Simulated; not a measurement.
# CH4BFO: molecular dynamics, part 2 of 2

The plan is to follow the molecule's vibrations and see whether its bonds hold. The start is relaxed first. Runs: 250 steps of 0.5 fs at constant energy (fourth-order Milne integrator), with velocities drawn for 200 K; 40 steps of 2.5 fs at constant energy (fourth-order Milne integrator), with velocities drawn for 500 K. SMILES of the start: CB(O)F.

RKS B3LYP-D4/6-31G. The steps go on from the part before.

## (6) Frames and traces

One step in 10; energies are changes from step 0:

| time (fs) | T (K) | potential energy change (meV/atom) | total energy change (meV/atom) |
| --- | --- | --- | --- |
| 0.0 | 200 | 0.0 | 0.00 |
| 5.0 | 120 | 7.8 | 0.00 |
| 10.0 | 96 | 10.1 | 0.00 |
| 15.0 | 86 | 11.0 | 0.00 |
| 20.0 | 97 | 10.0 | 0.00 |
| 25.0 | 69 | 12.7 | 0.00 |
| 30.0 | 67 | 12.9 | 0.00 |
| 35.0 | 133 | 6.5 | 0.00 |
| 40.0 | 106 | 9.1 | 0.00 |
| 45.0 | 116 | 8.1 | 0.00 |
| 50.0 | 97 | 10.0 | 0.00 |
| 55.0 | 120 | 7.7 | 0.00 |
| 60.0 | 75 | 12.1 | 0.00 |
| 65.0 | 108 | 8.9 | 0.00 |
| 70.0 | 120 | 7.8 | 0.00 |
| 75.0 | 109 | 8.9 | 0.00 |
| 80.0 | 72 | 12.4 | 0.00 |
| 85.0 | 88 | 10.9 | 0.00 |
| 90.0 | 104 | 9.3 | 0.00 |
| 95.0 | 69 | 12.7 | 0.00 |
| 100.0 | 91 | 10.5 | 0.00 |
| 105.0 | 111 | 8.6 | 0.00 |
| 110.0 | 140 | 5.8 | 0.00 |
| 115.0 | 54 | 14.1 | 0.00 |
| 120.0 | 79 | 11.7 | 0.00 |
| 125.0 | 78 | 11.8 | 0.00 |

time (fs), T (K) and a bar:
```
      0.0        200 ##############################
      5.5        108 #########
     11.0        101 #######
     16.5         96 ######
     21.5        131 ##############
     27.0         90 #####
     32.5        141 ################
     38.0        123 ############
     43.5        119 ###########
     49.0        101 #######
     54.5        127 #############
     60.0         75 #
     65.0        108 #########
     70.5        125 #############
     76.0        126 #############
     81.5         80 ##
     87.0        116 ###########
     92.5         72 
     98.0         92 #####
    103.5        111 ##########
    108.5        157 ####################
    114.0         72 #
    119.5         70 
    125.0         78 ##
```

Maxima of the velocity power spectrum (cm⁻¹, relative height; resolution about 530 cm⁻¹): 530 (93), 870 (100), 1530 (69), 3070 (46), 3740 (29).

## (7) Snapshots as a file

Extended XYZ, with forces in eV/Å:

```xyz
8
time_fs=15.5 T=89 dE=0.0861
B     0.018   -0.046   -0.026    0.595   -0.175    0.684
O    -0.028    0.076    1.346    0.709    0.296   -0.649
H    -0.884   -0.022    1.757   -0.904   -0.133    0.591
C     1.373    0.014   -0.771   -0.008    0.405    0.413
H     1.605   -1.014   -1.034    0.153   -0.313   -0.636
H     1.387    0.681   -1.641   -0.006   -0.344   -0.059
H     2.160    0.314   -0.080    0.098    0.241    0.076
F    -1.143   -0.407   -0.653   -0.637    0.023   -0.420
8
time_fs=31.0 T=100 dE=0.0775
B     0.032   -0.063   -0.004   -0.369   -0.589   -0.447
O    -0.030    0.082    1.347   -0.280   -0.016    0.614
H    -0.856   -0.092    1.849    0.275    0.160   -0.373
C     1.403    0.013   -0.756    0.180   -0.603   -0.682
H     1.738   -1.013   -1.096   -0.298    0.740    0.581
H     1.303    0.549   -1.708   -0.049    0.227    0.011
H     2.219    0.478   -0.178   -0.359   -0.225   -0.040
F    -1.175   -0.400   -0.669    0.900    0.306    0.336
8
time_fs=47.0 T=80 dE=0.0928
B     0.039   -0.146   -0.001    0.034    0.706    0.059
O    -0.033    0.086    1.361   -0.939   -0.353    0.062
H    -0.942    0.010    1.769    0.962    0.083   -0.351
C     1.371    0.014   -0.783   -0.413    0.450    0.131
H     1.827   -0.929   -1.003    0.507   -0.911    0.036
H     1.266    0.494   -1.764   -0.229    0.193    0.205
H     2.022    0.595   -0.141    0.526    0.146   -0.041
F    -1.144   -0.369   -0.665   -0.448   -0.314   -0.101
8
time_fs=62.5 T=70 dE=0.1006
B     0.044   -0.118    0.010    0.126    0.067    0.081
O    -0.045    0.061    1.352    0.423    0.206    0.382
H    -0.905    0.115    1.786   -0.397   -0.151    0.165
C     1.376    0.011   -0.776    0.416   -0.451    0.032
H     1.893   -0.985   -0.910   -0.535    0.881   -0.114
H     1.065    0.427   -1.737    0.457   -0.193   -0.403
H     2.112    0.698   -0.318   -0.364   -0.277    0.011
F    -1.140   -0.366   -0.666   -0.126   -0.084   -0.154
8
time_fs=78.0 T=94 dE=0.0820
B     0.037   -0.067    0.007   -0.101   -0.068   -0.201
O    -0.044    0.058    1.390    0.802    0.058   -1.269
H    -0.910   -0.085    1.776   -0.725   -0.082    0.438
C     1.377    0.010   -0.810   -0.141    0.439    0.337
H     1.841   -0.966   -0.770    0.170   -0.737   -0.174
H     1.307    0.310   -1.867   -0.327   -0.129    0.317
H     2.109    0.652   -0.328    0.094    0.390    0.203
F    -1.147   -0.374   -0.674    0.228    0.129    0.349
8
time_fs=94.0 T=70 dE=0.1005
B     0.028   -0.043   -0.013    0.010   -0.567    0.263
O    -0.034    0.053    1.342   -0.269   -0.057    0.892
H    -0.852   -0.207    1.820    0.316    0.311   -0.328
C     1.373    0.006   -0.758    0.326   -0.369   -0.504
H     1.815   -1.022   -0.788   -0.025    0.612    0.458
H     1.207    0.208   -1.813    0.031    0.443   -0.317
H     2.075    0.736   -0.329   -0.015   -0.375   -0.112
F    -1.143   -0.371   -0.659   -0.374    0.001   -0.352
8
time_fs=109.5 T=149 dE=0.0399
B     0.029   -0.103   -0.010   -0.003    0.251   -0.182
O    -0.015    0.053    1.355   -0.970    0.000    0.299
H    -0.910    0.021    1.789    0.832   -0.055   -0.341
C     1.387    0.020   -0.770   -0.328   -0.039   -0.169
H     1.887   -0.954   -0.696    0.178   -0.049   -0.178
H     1.274    0.285   -1.841    0.053   -0.155    0.514
H     2.029    0.747   -0.265    0.061    0.040   -0.077
F    -1.169   -0.366   -0.669    0.175    0.007    0.135
8
time_fs=125.0 T=78 dE=0.0944
B     0.028   -0.132   -0.009    0.212    0.242    0.164
O    -0.021    0.056    1.359    0.654   -0.029   -0.782
H    -0.866    0.106    1.806   -0.709   -0.124    0.342
C     1.395    0.009   -0.775    0.073    0.437    0.904
H     2.046   -0.865   -0.727   -0.231   -0.453   -0.276
H     1.259    0.348   -1.789   -0.081   -0.201   -0.653
H     2.017    0.773   -0.284   -0.254    0.123    0.146
F    -1.179   -0.359   -0.671    0.335    0.004    0.155
```

Reading of run 1. The temperature starts at 200 K and averages 95 K in the second half, where it ranges from 52 to 157 K. About half is expected from a start at a minimum: kinetic energy passes into potential energy until both shares match. The total energy strays from its start by at most 0.01 meV/atom, 0.1 % of the mean kinetic energy, which is good for a step of 0.5 fs. The bonds all hold.

## (8) Run 2

40 steps of 2.5 fs at constant energy (fourth-order milne integrator), with velocities drawn for 500 K, from the relaxed start.

File input.yaml:

```yaml
crystal:
  periodic: [false, false, false]
  atoms:
    - { symbol: B, position_ang: [0.03758, -0.09669, 0.001688] }
    - { symbol: O, position_ang: [-0.041714, 0.098731, 1.355837] }
    - { symbol: H, position_ang: [-0.910545, 0.015841, 1.788438] }
    - { symbol: C, position_ang: [1.378589, 0.009441, -0.777606] }
    - { symbol: H, position_ang: [1.621586, -0.945879, -1.261588] }
    - { symbol: H, position_ang: [1.304205, 0.752816, -1.581895] }
    - { symbol: H, position_ang: [2.206403, 0.28616, -0.120135] }
    - { symbol: F, position_ang: [-1.143603, -0.40192, -0.663439] }
basis:
  gaussian: { orbitals: "6-31G" }
hamiltonian:
  xc: b3lyp
  dispersion: d4
md:
  timestep: 2.5
  n_steps: 40
  ensemble: nve_milne
  temperature: 500.0
  initial_velocities: maxwell_boltzmann
  seed: 885200
```

Command:

```bash
> dft run input.yaml --threads 1 --pin off --max-ram 2048MiB --backend cpu --events-out ev --progress --plain --runs-dir out
```

What it wrote, shortened:

```text
Warning: RAYON_NUM_THREADS=1 ignored (pool sized by the plan → 1); use --threads N
[...]
Functional definition: B3LYP
[...]
588 factors; integrals over basis functions are off by at most 1.6e-4 eV
[...]
mean field -6544.24896965 eV, -240.4967137834 hartree, gradient 3.8e-5 eV, S^2 0.000000; 0 other end points of the search recorded, 0 dependent functions left out
[...]
reference -6544.24913043 eV, -240.4967196918 hartree; 16, 16 occupied and 28, 28 virtual orbitals, 588 factors
md step     0: t =     0.00 fs  T =   500.0 K  F+E_penalty+E_count = -6544.40552475 eV  E_kin = 0.387780 eV  conserved = -6544.01774475 eV  (22 SCF iters)
[...]
md step    10: t =    25.00 fs  T =  1080.1 K  F+E_penalty+E_count = -6539.18447104 eV  E_kin = 0.837651 eV  conserved = -6538.34681981 eV  (30 SCF iters, 31 dispersion substeps)
[...]
md step    40: t =   100.00 fs  T = 1176019.0 K  F+E_penalty+E_count = -6506.71819957 eV  E_kin = 912.073270 eV  conserved = -5594.64034000 eV  (585 SCF iters)
Total energy: -6506.71893235 eV, -239.1175103514 hartree
Atom 0 at     0.365079    -0.472930     0.001583 Å, force    -1.365805     1.269707     3.991565 eV/Å
Atom 1 at     4.572613     0.132015    -0.253239 Å, force    -0.049917    -0.012245     0.012602 eV/Å
Atom 2 at  -121.485518   -10.665801   -11.318299 Å, force     0.000052     0.000021    -0.000017 eV/Å
Atom 3 at     0.771036    -5.261797     3.812868 Å, force     0.004234     0.010769    -0.005533 eV/Å
Atom 4 at    17.218768    44.555074   -59.046219 Å, force    -0.000053    -0.000021     0.000017 eV/Å
Atom 5 at     7.270200    25.849747    -7.333552 Å, force     0.000246    -0.001256     0.000773 eV/Å
Atom 6 at    12.374526    -0.197639     8.753657 Å, force    -0.000252     0.001255    -0.000782 eV/Å
Atom 7 at    -0.117893    -0.036648     1.385151 Å, force     1.411495    -1.268230    -3.998625 eV/Å
Dipole moment:    -0.429544    -0.730343     0.430258 e Å
```

Wall time 97 s (1 thread of Arm Neoverse V1, shared host); peak memory 0.12 GiB.

## (9) What the atoms did

The trajectory, every 3 steps (energies from step 0):

| time (fs) | T (K) | potential energy change (meV/atom) | total energy change (meV/atom) |
| --- | --- | --- | --- |
| 0.0 | 500 | 0.0 | 0.00 |
| 7.5 | 169 | 35.1 | 3.00 |
| 15.0 | 645 | 117.5 | 131.55 |
| 22.5 | 1438 | 525.5 | 616.41 |
| 30.0 | 5016 | 622.0 | 1059.83 |
| 37.5 | 7673 | 1599.4 | 2294.78 |
| 45.0 | 384865 | 1223.1 | 38485.39 |
| 52.5 | 380842 | 2110.7 | 38982.95 |
| 60.0 | 378788 | 2420.3 | 39093.38 |
| 67.5 | 377385 | 2454.5 | 38991.66 |
| 75.0 | 553788 | 3306.1 | 56944.57 |
| 82.5 | 497796 | 3413.1 | 51623.52 |
| 90.0 | 7141243 | 4476.1 | 696735.49 |
| 97.5 | 5099004 | 4749.5 | 499024.55 |
| 100.0 | 1176019 | 4710.9 | 118672.18 |

time (fs), T (K) and a bar:
```
      0.0        500 
      5.0        466 
      7.5        169 
     12.5        220 
     17.5        902 
     22.5       1438 
     25.0       1080 
     30.0       5016 
     35.0        941 
     40.0     680128 ####
     42.5      51808 
     47.5     452414 ###
     52.5     380842 ##
     57.5      73913 
     60.0     378788 ##
     65.0      74791 
     70.0     453110 ###
     75.0     553788 ###
     77.5     473901 ###
     82.5     497796 ###
     87.5     414427 ###
     92.5    1060474 #######
     95.0    4753639 ##############################
    100.0    1176019 #######
```

Bonds that form or break, judged by distance (formed within 1.15 times the sum of covalent radii and held on average over 10 fs, broken when stretched by half; pairs already stretched at the start don't count as bonds):

| time (fs) | bond | event |
| --- | --- | --- |
| 20.0 | O2–H3 | breaks |
| 50.0 | C4–H7 | breaks |
| 60.0 | B1–O2 | breaks |
| 75.0 | C4–H6 | breaks |
| 90.0 | C4–H5 | breaks |
| 92.5 | B1–C4 | breaks |

On run 2: The temperature runs away to 7141243 K: the integration has become unstable, and nothing after that is physical.

## (10) Results

What follows sums up all 2 parts.

| quantity | value |
| --- | --- |
| relaxation of the start | 11 moves, 0.252 eV lower |
| run 1: length | 250 steps of 0.5 fs |
| run 1: temperature, first and last step | 200 and 78 K |
| run 1: temperature, second half | mean 95 K, from 52 to 157 K |
| run 1: potential energy, second half | +10 meV/atom from this run's first step |
| run 1: largest change of the total energy | 0.01 meV/atom |
| run 1: bonds formed or broken | 0 |
| run 2: length | 40 steps of 2.5 fs |
| run 2: temperature, first and last step | 500 and 1176019 K |
| run 2: temperature, second half | mean 1172244 K, from 73913 to 7141243 K |
| run 2: potential energy, second half | +3468 meV/atom from this run's first step |
| run 2: largest change of the total energy | 696735.49 meV/atom |
| run 2: bonds formed or broken | 6 |

What this shows: Mean temperatures of the second halves: 95 K, none that means anything (unstable run). Bonds changed in run 2 (an artefact of the unstable or too long step). The nuclei move classically, without zero-point motion, which matters most for hydrogen. In so small a basis the energies are only a sketch.
